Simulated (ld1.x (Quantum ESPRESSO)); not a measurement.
# Se: generating and testing a PAW potential

Task: generate the file, and judge it by its errors in other configurations, its logarithmic derivatives, its ghosts and its cutoff.

Method: ld1.x (Quantum ESPRESSO) 7.5, PBE, fully relativistic.

### Step 1. The design

Typed settings, in words:

| Quantity | Value |
| --- | --- |
| element | selenium (Se, Z = 34) |
| type | PAW |
| frozen core | [Ar] |
| valence charge | 16 |
| reference configuration | 3d10 4s2 4p4 |
| partial waves | 4s (bound): rcut 1.15, rcutus 1.30 bohr; 4s channel at -0.6 Ry: rcut 1.15, rcutus 1.30 bohr; 4p (bound): rcut 1.20, rcutus 1.55 bohr; 4p channel at -0.05 Ry: rcut 1.20, rcutus 1.55 bohr; 3d (bound): rcut 0.75, rcutus 1.00 bohr; 3d channel at -3.3 Ry: rcut 0.75, rcutus 1.00 bohr |
| local potential | all-electron potential smoothed inside 1.40 bohr (lloc = -1) |
| core correction | a·sin(br)/r model core, default radius (core density twice the valence density) |
| augmentation charge | BESSEL, radius 0.85 bohr |

The outer shells as boxes (Hund's rule for the drawing; the calculation is spin-unpolarised):

```
[Ar] core
3d [↑↓][↑↓][↑↓][↑↓][↑↓]
4s [↑↓]
4p [↑↓][↑ ][↑ ]
```

### Step 2. Generation

Se.in

```
 &input
   title='Se', zed=34., rel=2, dft='PBE', iswitch=3,
   config='[Ar] 3d10 4s2 4p4', rel_dist='average',
   nld=5, rlderiv=1.70, eminld=-6.0, emaxld=5.0, deld=0.02
 /
 &inputp
   pseudotype=3, lpaw=.true., tm=.true., lloc=-1, rcloc=1.40,
   nlcc=.true.,
   which_augfun='BESSEL', rmatch_augfun=0.85,
   file_pseudopw='Se.UPF', file_wfcaegen='ae.wfc', file_wfcncgen='nc.wfc', file_beta='beta', file_chi='chi', file_wfcusgen='us.wfc'
 /
6
4S  1  0   2.00   0.00  1.15  1.30  0.0
4S  1  0   0.00  -0.60  1.15  1.30  0.0
4P  2  1   4.00   0.00  1.20  1.55  0.0
4P  2  1   0.00  -0.05  1.20  1.55  0.0
3D  3  2  10.00   0.00  0.75  1.00  0.0
3D  3  2   0.00  -3.30  0.75  1.00  0.0
 &test
   configts(1)='3d10 4s2 4p4'
 /
```

On the command line:

```
$ ld1.x < Se.in > Se.out
```

The output, Se.out (without the banner and most projector matrices):

```text
     Program LD1 v.7.5
     --------------------------- All-electron run ----------------------------

     Se
     dirac relativistic calculation

     atomic number is 34.00
     dft =PBE   lsd =0 sic =0 latt =0  beta=0.20 tr2=1.0E-14
     Exchange-correlation= PBE
                           (   1   4   3   4   0   0   0)
     mesh =1211 r(mesh) =  99.34906 a.u. xmin = -7.00 dx = 0.01250
     1 Ry =  13.60569312 eV, c = 137.03599908

     n l j   nl                  e(Ry)          e(Ha)          e(eV)
     Spin orbit split results
     1 0 0.5 1S 1( 2.00)      -918.8056      -459.4028    -12500.9873
     2 0 0.5 2S 1( 2.00)      -118.0728       -59.0364     -1606.4621
     2 1 0.5 2P 1( 2.00)      -105.9200       -52.9600     -1441.1150
     2 1 1.5 2P 1( 4.00)      -102.8507       -51.4253     -1399.3547
     3 0 0.5 3S 1( 2.00)       -15.6868        -7.8434      -213.4301
     3 1 0.5 3P 1( 2.00)       -11.5314        -5.7657      -156.8930
     3 1 1.5 3P 1( 4.00)       -11.0998        -5.5499      -151.0205
     3 2 1.5 3D 1( 4.00)        -3.9424        -1.9712       -53.6394
     3 2 2.5 3D 1( 6.00)        -3.8767        -1.9383       -52.7449
     4 0 0.5 4S 1( 2.00)        -1.2702        -0.6351       -17.2822
     4 1 0.5 4P 1( 1.33)        -0.4972        -0.2486        -6.7644
     4 1 1.5 4P 1( 2.67)        -0.4696        -0.2348        -6.3893
     Averaged results
     1 0     1S 1( 2.00)      -918.8056      -459.4028    -12500.9873
     2 0     2S 1( 2.00)      -118.0728       -59.0364     -1606.4621
     2 1     2P 1( 6.00)      -103.8738       -51.9369     -1413.2748
     3 0     3S 1( 2.00)       -15.6868        -7.8434      -213.4301
     3 1     3P 1( 6.00)       -11.2437        -5.6218      -152.9780
     3 2     3D 1(10.00)        -3.9030        -1.9515       -53.1027
     4 0     4S 1( 2.00)        -1.2702        -0.6351       -17.2822
     4 1     4P 1( 4.00)        -0.4788        -0.2394        -6.5143

     final scf error:  8.0E-15 reached in  37 iterations

     Etot =   -4860.226433 Ry,   -2430.113217 Ha,  -66126.749359 eV

     Ekin =    4976.729343 Ry,    2488.364672 Ha,   67711.852201 eV
     Encl =  -11735.008926 Ry,   -5867.504463 Ha, -159662.930245 eV
     Eh   =    2073.860508 Ry,    1036.930254 Ha,   28216.309645 eV
     Exc  =    -175.807358 Ry,     -87.903679 Ha,   -2391.980960 eV

     normalization and overlap integrals

     s(1S/1S) =  1.000000  <r> =   0.0441  <r2> =    0.0026  r(max) =   0.0287
     s(2S/2S) =  1.000000  <r> =   0.1957  <r2> =    0.0452  r(max) =   0.1651
     s(2P/2P) =  1.000000  <r> =   0.1685  <r2> =    0.0349  r(max) =   0.1302
     s(2P/2P) =  1.000000  <r> =   0.1723  <r2> =    0.0363  r(max) =   0.1335
     s(3S/3S) =  1.000000  <r> =   0.5739  <r2> =    0.3794  r(max) =   0.5021
     s(3P/3P) =  1.000000  <r> =   0.5824  <r2> =    0.3982  r(max) =   0.4959
     s(3P/3P) =  1.000000  <r> =   0.5930  <r2> =    0.4126  r(max) =   0.5021
     s(3D/3D) =  1.000000  <r> =   0.6281  <r2> =    0.4938  r(max) =   0.4487
     s(3D/3D) =  1.000000  <r> =   0.6324  <r2> =    0.5007  r(max) =   0.4544
     s(4S/4S) =  1.000000  <r> =   1.7956  <r2> =    3.7087  r(max) =   1.5085
     s(4P/4P) =  1.000000  <r> =   2.2683  <r2> =    6.0901  r(max) =   1.7970
     s(4P/4P) =  1.000000  <r> =   2.3197  <r2> =    6.3747  r(max) =   1.8196

     ------------------------ End of All-electron run ------------------------

     --------------------- Generating PAW atomic setup --------------------

      Generating local potential from pseudized AE potential:
      Matching radius rcloc =   1.4000

      Local pseudo, rcloc= 1.417 Estimated cut-off energy=    12.16 Ry

      Computing core charge for nlcc:

       r > 0.26 : true rho core
       r < 0.26 : rho core = a sin(br)/r    a= 113.45  b=   9.43

      Integrated core pseudo-charge :  11.92

     Fully relativistic calculation: |psi|^2

     Wfc 4S LC norm =  0.99990448 SC norm =  0.00008914 missing  0.00000638
     Speed at rcutus      1.376 a.u.,  v/c =  0.010040,  (v/c)^2 =  0.00010080

     Wfc 4P LC norm =  0.99993906 SC norm =  0.00006052 missing  0.00000041
     Speed at rcutus      1.076 a.u.,  v/c =  0.007853,  (v/c)^2 =  0.00006166

     Wfc 4P LC norm =  0.99994154 SC norm =  0.00004799 missing  0.00001047
     Speed at rcutus      1.060 a.u.,  v/c =  0.007732,  (v/c)^2 =  0.00005978

     Wfc 3D LC norm =  0.99948697 SC norm =  0.00051299 missing  0.00000004
     Speed at rcutus      1.294 a.u.,  v/c =  0.009440,  (v/c)^2 =  0.00008911

     Wfc 3D LC norm =  0.99949214 SC norm =  0.00050741 missing  0.00000045
     Speed at rcutus      1.315 a.u.,  v/c =  0.009594,  (v/c)^2 =  0.00009204
      Wfc-us  4S rcutus= 1.315  Estimated cut-off energy=    24.23 Ry
      Wfc-us  4S rcutus= 1.315  Estimated cut-off energy=    25.00 Ry
      Wfc-us  4P rcutus= 1.566  Estimated cut-off energy=    29.73 Ry
      Wfc-us  4P rcutus= 1.566  Estimated cut-off energy=    29.61 Ry
      Wfc-us  4P rcutus= 1.566  Estimated cut-off energy=    30.33 Ry
      Wfc-us  4P rcutus= 1.566  Estimated cut-off energy=    30.15 Ry
      Wfc-us  3D rcutus= 0.999  Estimated cut-off energy=   118.50 Ry
      Wfc-us  3D rcutus= 0.999  Estimated cut-off energy=   118.42 Ry
      Wfc-us  3D rcutus= 0.999  Estimated cut-off energy=   125.25 Ry
      Wfc-us  3D rcutus= 0.999  Estimated cut-off energy=   124.22 Ry

     Required augmentation: BESSEL   radius:    0.850000
     Suggested rho cutoff for augmentation: 134.39 Ry

     Estimated PAW energy = -401.730148 Ryd

     The PAW screened D coefficients
     0.82813     0.89095     0.00000     0.00000     0.00000     0.00000
     0.00000     0.00000     0.00000     0.00000
     0.89095     0.95770     0.00000     0.00000     0.00000     0.00000
     0.00000     0.00000     0.00000     0.00000
     0.00000     0.00000     0.57849     0.00000     0.61809     0.00000
     0.00000     0.00000     0.00000     0.00000
     0.00000     0.00000     0.00000     0.53831     0.00000     0.59448
     0.00000     0.00000     0.00000     0.00000
     0.00000     0.00000     0.61809     0.00000     0.66036     0.00000
     0.00000     0.00000     0.00000     0.00000
     0.00000     0.00000     0.00000     0.59448     0.00000     0.65642
     0.00000     0.00000     0.00000     0.00000
     0.00000     0.00000     0.00000     0.00000     0.00000     0.00000
    -8.39089     0.00000    -4.45714     0.00000
     0.00000     0.00000     0.00000     0.00000     0.00000     0.00000
     0.00000    -8.33450     0.00000    -4.43546
     0.00000     0.00000     0.00000     0.00000     0.00000     0.00000
    -4.45714     0.00000    -2.36738     0.00000
     0.00000     0.00000     0.00000     0.00000     0.00000     0.00000
     0.00000    -4.43546     0.00000    -2.36011

     The PAW descreened D coefficients (US)
     0.62278     0.64587     0.00000     0.00000     0.00000     0.00000
     0.00000     0.00000     0.00000     0.00000
     0.64587     0.66964     0.00000     0.00000     0.00000     0.00000
     0.00000     0.00000     0.00000     0.00000
     0.00000     0.00000    -0.10019     0.00000    -0.11693     0.00000
     0.00000     0.00000     0.00000     0.00000
     0.00000     0.00000     0.00000    -0.04099     0.00000    -0.05575
     0.00000     0.00000     0.00000     0.00000
     0.00000     0.00000    -0.11693     0.00000    -0.13517     0.00000
     0.00000     0.00000     0.00000     0.00000
     0.00000     0.00000     0.00000    -0.05575     0.00000    -0.07280
     0.00000     0.00000     0.00000     0.00000
     0.00000     0.00000     0.00000     0.00000     0.00000     0.00000
    -2.82303     0.00000    -1.37409     0.00000
     0.00000     0.00000     0.00000     0.00000     0.00000     0.00000
     0.00000    -2.83341     0.00000    -1.39480
     0.00000     0.00000     0.00000     0.00000     0.00000     0.00000
    -1.37409     0.00000    -0.65992     0.00000
     0.00000     0.00000     0.00000     0.00000     0.00000     0.00000
     0.00000    -1.39480     0.00000    -0.67969

     ------------------- End of pseudopotential generation -------------------

     [... the all-electron block is printed once more ...]


     Computing logarithmic derivative in   1.69878
     Computing logarithmic derivative in   1.69878
     Computing the partial wave expansion
     R is outside the sphere for l=    0 j= 0.50
     R is outside the sphere for l=    0 j= 0.50
     R is outside the sphere for l=    1 j= 0.50
     R is outside the sphere for l=    1 j= 0.50
     R is outside the sphere for l=    1 j= 1.50
     R is outside the sphere for l=    1 j= 1.50
     R is outside the sphere for l=    2 j= 1.50
     R is outside the sphere for l=    2 j= 1.50
     R is outside the sphere for l=    2 j= 2.50
     R is outside the sphere for l=    2 j= 2.50

     ---------------------- Testing the pseudopotential ----------------------

     Se
     dirac relativistic calculation

     atomic number is 34.00   valence charge is 16.00
     dft = SLA  PW   PBX  PBC   lsd =0 sic =0 latt =0  beta=0.20 tr2=1.0E-14
     mesh =1211 r(mesh) =  99.34906 xmin = -7.00 dx = 0.01250

     n l  j  nl             e AE (Ry)       e PS (Ry)    De AE-PS (Ry)
     3 2 1.5 3D   1( 4.00)       -3.94242       -3.94241       -0.00002
     3 2 2.5 3D   1( 6.00)       -3.87668       -3.87666       -0.00002
     1 0 0.5 4S   1( 2.00)       -1.27022       -1.27023        0.00001
     2 1 0.5 4P   1( 1.33)       -0.49718       -0.49717       -0.00001
     2 1 1.5 4P   1( 2.67)       -0.46960       -0.46961        0.00000

     eps = 4.6E-15  iter =  4

     Etot =   -4860.226433 Ry,   -2430.113217 Ha,  -66126.749359 eV
     Etotps =  -401.729985 Ry,    -200.864992 Ha,   -5465.814890 eV

     Ekin =     416.764841 Ry,     208.382421 Ha,    5670.374532 eV
     Encl =    -871.714997 Ry,    -435.857498 Ha,  -11860.286735 eV
     Ehrt =     229.027559 Ry,     114.513779 Ha,    3116.078684 eV
     Ecxc =    -175.807388 Ry,     -87.903694 Ha,   -2391.981372 eV
     (Ecc =     -40.911729 Ry,     -20.455864 Ha,    -556.632425 eV)

     ---------------------- End of pseudopotential test ----------------------
```

Run time: 2.6 s. Hardware: 1 thread, shared host. This counts the later configuration tests of the new file too.

(Part 1 of 2 ends here.)
